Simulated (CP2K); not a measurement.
**C6H8N2 (phenylhydrazine): PM6**

Aim: the energy difference between two shapes of C6H8N2 (phenylhydrazine) at PM6, from 2 runs. 

The results are computed with CP2K 2026.2.

3 further runs of the same task are left out: 3 that didn't finish.

**1. The system as given**

The species is C6H8N2 (16 atoms), meant as a singlet with charge 0. SMILES: `NNc1ccccc1`. Geometry: relaxed at GFN2-xTB. This is one conformer, not always the lowest.

Bond lengths: N1–N2 1.406 Å, N2–C3 1.382 Å, C3–C4 1.395 Å, C4–C5 1.383 Å, C5–C6 1.383 Å, C6–C7 1.387 Å, C3–C8 1.397 Å, C7–C8 1.378 Å, N1–H9 1.018 Å, N1–H10 1.021 Å, N2–H11 1.011 Å, C4–H12 1.081 Å, C5–H13 1.081 Å, C6–H14 1.079 Å, C7–H15 1.080 Å, C8–H16 1.081 Å. Some angles: N1–N2–C3 122.8°, N2–C3–C4 121.9°, N2–C3–C8 119.3°, C4–C3–C8 118.7°, C3–C4–C5 120.3°, C4–C5–C6 120.7°, C5–C6–C7 119.3°, C6–C7–C8 120.5°, C3–C8–C7 120.5°, N1–N2–H11 111.8°.

**2. Energy and gradient at PM6**

run.inp reads:

```
&FORCE_EVAL
   METHOD Quickstep
   &DFT
      &QS
         METHOD PM6
         EPS_DEFAULT 1.0E-10
         &SE
            &COULOMB
               CUTOFF [angstrom] 50
               RC_RANGE [angstrom] 0
            &END COULOMB
            &EXCHANGE
               CUTOFF [angstrom] 50
               RC_RANGE [angstrom] 0
            &END EXCHANGE
         &END SE
      &END QS
      &POISSON
         PERIODIC NONE
         POISSON_SOLVER ANALYTIC
      &END POISSON
      &SCF
         SCF_GUESS ATOMIC
         EPS_SCF 1.0E-06
         MAX_SCF 150
         ADDED_MOS 2
         &DIAGONALIZATION
            ALGORITHM STANDARD
         &END DIAGONALIZATION
         &MIXING
            METHOD DIRECT_P_MIXING
            ALPHA 0.4
         &END MIXING
      &END SCF
      &PRINT
         &MOMENTS
            PERIODIC F
            REFERENCE COM
            MAX_MOMENT 1
         &END MOMENTS
         &MO ON
            ENERGIES T
            OCCUPATION_NUMBERS T
            NDIGITS 6
            &EACH
               QS_SCF 0
            &END EACH
            ADD_LAST NUMERIC
         &END MO
         &HIRSHFELD OFF
         &END HIRSHFELD
      &END PRINT
   &END DFT
   &SUBSYS
      &CELL
         ABC 16.1 13 14.4
         PERIODIC NONE
      &END CELL
      &COORD
         N      2.491650    -0.681430     1.214020
         N      1.132910    -1.039500     1.168170
         C      0.208940    -0.370870     0.387580
         C      0.592800     0.412510    -0.701490
         C     -0.363050     1.016690    -1.496900
         C     -1.709920     0.852990    -1.228640
         C     -2.098010     0.073340    -0.149340
         C     -1.153740    -0.529770     0.653700
         H      2.953850    -1.009640     0.368250
         H      2.611310     0.331400     1.270500
         H      0.797690    -1.359050     2.067390
         H      1.639800     0.548620    -0.933600
         H     -0.047310     1.621810    -2.334530
         H     -2.452370     1.327260    -1.852030
         H     -3.147460    -0.059620     0.070330
         H     -1.457120    -1.134740     1.496580
      &END COORD
      &TOPOLOGY
         &CENTER_COORDINATES
         &END CENTER_COORDINATES
      &END TOPOLOGY
   &END SUBSYS
   &PRINT
      &FORCES ON
      &END FORCES
   &END PRINT
&END FORCE_EVAL

&GLOBAL
   PROJECT_NAME run
   RUN_TYPE ENERGY_FORCE
   PRINT_LEVEL MEDIUM
&END GLOBAL
```

On the command line:

```console
$ OMP_NUM_THREADS=1 cp2k.psmp -i run.inp -o run.out
```

Standard output, cut to the lines that bear on the results:

```text
CP2K| version string:                                       CP2K version 2026.2
[...]
 GLOBAL| Method name                                                        CP2K
[...]
 GLOBAL| Run type                                                   ENERGY_FORCE
[...]
                             - Atoms:                                         16
[...]
                             - Spherical basis functions:                     40
[...]
 Number of electrons:                                                         42
[...]
     1 P_Mix/Diag. 0.40E+00    0.0     0.87132416       -31.5741068120 -3.16E+01
[...]
    20 DIIS/Diag.  0.10E-06    0.0     0.00000060       -44.1527075452 -1.68E-12
  *** SCF run converged in    20 steps ***
  Core-core repulsion energy [eV]:                           4364.58427551493151
  Core Hamiltonian energy [eV]:                             -1920.58984444679209
  Two-electron integral energy [eV]:                        -7290.90140877146405
  Electronic energy [eV]:                                   -5566.04054883252411
  Total energy [eV]:                                        -1201.45627331759260
  Atomic reference energy [eV]:                              1203.42611794023719
  Heat of formation [kcal/mol]:                                45.42569974097401
[...]
 SE_DIPOLE| Moment [Debye]         -0.19440897      -1.16653652       0.10641910
 SE_DIPOLE| Derivative [a.u.]       0.00000000       0.00000000       0.00000000
 ENERGY| Total FORCE_EVAL ( QS ) energy [hartree]            -44.152707545159842
 FORCES| Atomic forces [hartree/bohr]
 FORCES|   Atom     x               y               z               |f|
 FORCES|      1  8.08100794E-03  2.45526739E-03  8.93762086E-03   1.22968327E-02
 FORCES|      2  8.61953789E-03 -2.43910239E-02  1.09147974E-02   2.80775939E-02
 FORCES|      3 -8.44017487E-03  1.40551509E-02 -1.31371153E-02   2.10087509E-02
 FORCES|      4  1.80502813E-02  5.21581293E-03 -6.34458512E-03   1.98310645E-02
 FORCES|      5  4.45563986E-03  6.16871513E-03 -9.56731448E-03   1.22245359E-02
 FORCES|      6 -1.04397643E-02  6.42450067E-03 -8.32506162E-03   1.48178790E-02
 FORCES|      7 -1.16165324E-02 -2.00581861E-03  2.42691729E-03   1.20356579E-02
 FORCES|      8 -8.52137878E-03 -1.05430463E-02  1.55240597E-02   2.06098557E-02
 FORCES|      9  2.63710539E-03 -7.86661778E-04 -4.09595449E-03   4.93457240E-03
 FORCES|     10  3.81175509E-03  3.90923474E-03 -1.45895966E-03   5.65156230E-03
 FORCES|     11  2.04442721E-03 -3.91652535E-03  1.08411232E-02   1.17067846E-02
 FORCES|     12  3.13940374E-03  1.17088384E-03 -2.37559473E-03   4.10734404E-03
 FORCES|     13  1.50994360E-03  3.57316708E-03 -5.07331792E-03   6.38639236E-03
[...]
```

Wall time 0.51 s (1 thread of Arm Neoverse N1, shared host); peak memory 0.14 GiB.

**3. The distorted shape, same level**

run.inp reads:

```
&GLOBAL
 PROJECT_NAME run
 RUN_TYPE ENERGY_FORCE
 PRINT_LEVEL MEDIUM
&END GLOBAL
&FORCE_EVAL
 METHOD QS
 &DFT
  &QS
   METHOD PM6
   EPS_DEFAULT 1.0E-10
   &SE
    &COULOMB
     CUTOFF [angstrom] 50
     RC_RANGE [angstrom] 0
    &END COULOMB
    &EXCHANGE
     CUTOFF [angstrom] 50
     RC_RANGE [angstrom] 0
    &END EXCHANGE
   &END SE
  &END QS
  &POISSON
   PERIODIC NONE
   POISSON_SOLVER ANALYTIC
  &END POISSON
  &SCF
   SCF_GUESS ATOMIC
   EPS_SCF 1.0E-06
   MAX_SCF 150
   ADDED_MOS 2
   &DIAGONALIZATION
    ALGORITHM STANDARD
   &END DIAGONALIZATION
   &MIXING
    METHOD DIRECT_P_MIXING
    ALPHA 0.4
   &END MIXING
  &END SCF
  &PRINT
   &MOMENTS
    PERIODIC F
    REFERENCE COM
    MAX_MOMENT 1
   &END MOMENTS
   &MO ON
    ENERGIES T
    OCCUPATION_NUMBERS T
    NDIGITS 6
    &EACH
     QS_SCF 0
    &END EACH
    ADD_LAST NUMERIC
   &END MO
   &HIRSHFELD OFF
   &END HIRSHFELD
  &END PRINT
 &END DFT
 &SUBSYS
  &CELL
   ABC 16.1 13 14.4
   PERIODIC NONE
  &END CELL
  &COORD
   N      2.485153    -0.692271     1.200418
   N      1.124532    -1.015086     1.138879
   C      0.241277    -0.341470     0.375076
   C      0.609177     0.434662    -0.660054
   C     -0.368228     1.064314    -1.503219
   C     -1.729461     0.829210    -1.237893
   C     -2.088635     0.072762    -0.132813
   C     -1.143979    -0.560398     0.646353
   H      2.958366    -1.037556     0.391533
   H      2.625124     0.331285     1.273914
   H      0.806905    -1.345463     2.063429
   H      1.638411     0.539912    -0.896365
   H     -0.041046     1.609658    -2.313845
   H     -2.470981     1.315361    -1.837585
   H     -3.190797    -0.078919     0.051493
   H     -1.454383    -1.121638     1.464354
  &END COORD
  &TOPOLOGY
   &CENTER_COORDINATES
   &END CENTER_COORDINATES
  &END TOPOLOGY
 &END SUBSYS
 &PRINT
  &FORCES ON
  &END FORCES
 &END PRINT
&END FORCE_EVAL
```

On the command line:

```console
$ OMP_NUM_THREADS=1 cp2k.psmp run.inp > run.out
```

Standard output, cut to the lines that bear on the results:

```text
CP2K| version string:                                       CP2K version 2026.2
[...]
 GLOBAL| Method name                                                        CP2K
[...]
 GLOBAL| Run type                                                   ENERGY_FORCE
[...]
                             - Atoms:                                         16
[...]
                             - Spherical basis functions:                     40
[...]
 Number of electrons:                                                         42
[...]
     1 P_Mix/Diag. 0.40E+00    0.0     0.86869417       -31.5437672737 -3.15E+01
[...]
    20 DIIS/Diag.  0.17E-06    0.0     0.00000068       -44.1397373265 -9.93E-12
  *** SCF run converged in    20 steps ***
  Core-core repulsion energy [eV]:                           4370.60737692859129
  Core Hamiltonian energy [eV]:                             -1921.18241606969627
  Two-electron integral energy [eV]:                        -7301.05659315719186
  Electronic energy [eV]:                                   -5571.71071264829243
  Total energy [eV]:                                        -1201.10333571970136
  Atomic reference energy [eV]:                              1203.42611794023719
  Heat of formation [kcal/mol]:                                53.56463474366677
[...]
 SE_DIPOLE| Moment [Debye]         -0.21655206      -1.09466484      -0.05722570
 SE_DIPOLE| Derivative [a.u.]       0.00000000       0.00000000       0.00000000
 ENERGY| Total FORCE_EVAL ( QS ) energy [hartree]            -44.139737326528746
[...]
```

It took 0.51 s on 1 thread of Arm Neoverse N1, shared host; peak memory 0.14 GiB.

**4. Summary of results**

At PM6:

```
                                                  quantity          value
                                 first shape: total energy   -44.15271 Eh
                                first shape: dipole moment         1.19 D
                                  first shape: HOMO energy       -8.49 eV
                                  first shape: LUMO energy        0.34 eV
                                first shape: HOMO–LUMO gap        8.83 eV
    first shape: heat of formation at this unrelaxed shape  45.4 kcal/mol
                     first shape: largest force on an atom     1.444 eV/Å
                             distorted shape: total energy   -44.13974 Eh
                            distorted shape: dipole moment         1.12 D
                              distorted shape: HOMO energy       -8.47 eV
                              distorted shape: LUMO energy        0.21 eV
                            distorted shape: HOMO–LUMO gap        8.68 eV
distorted shape: heat of formation at this unrelaxed shape  53.6 kcal/mol
                 distorted shape: largest force on an atom     3.994 eV/Å
                    energy change with the atoms displaced       0.353 eV
```

**Reading.** With the atoms displaced the energy rises by 0.35 eV (8.1 kcal/mol). The first shape isn't relaxed at this level, so the change isn't measured from a minimum. The largest force (first shape) is 1.44 eV/Å: the shape isn't a stationary point for this species at this level.
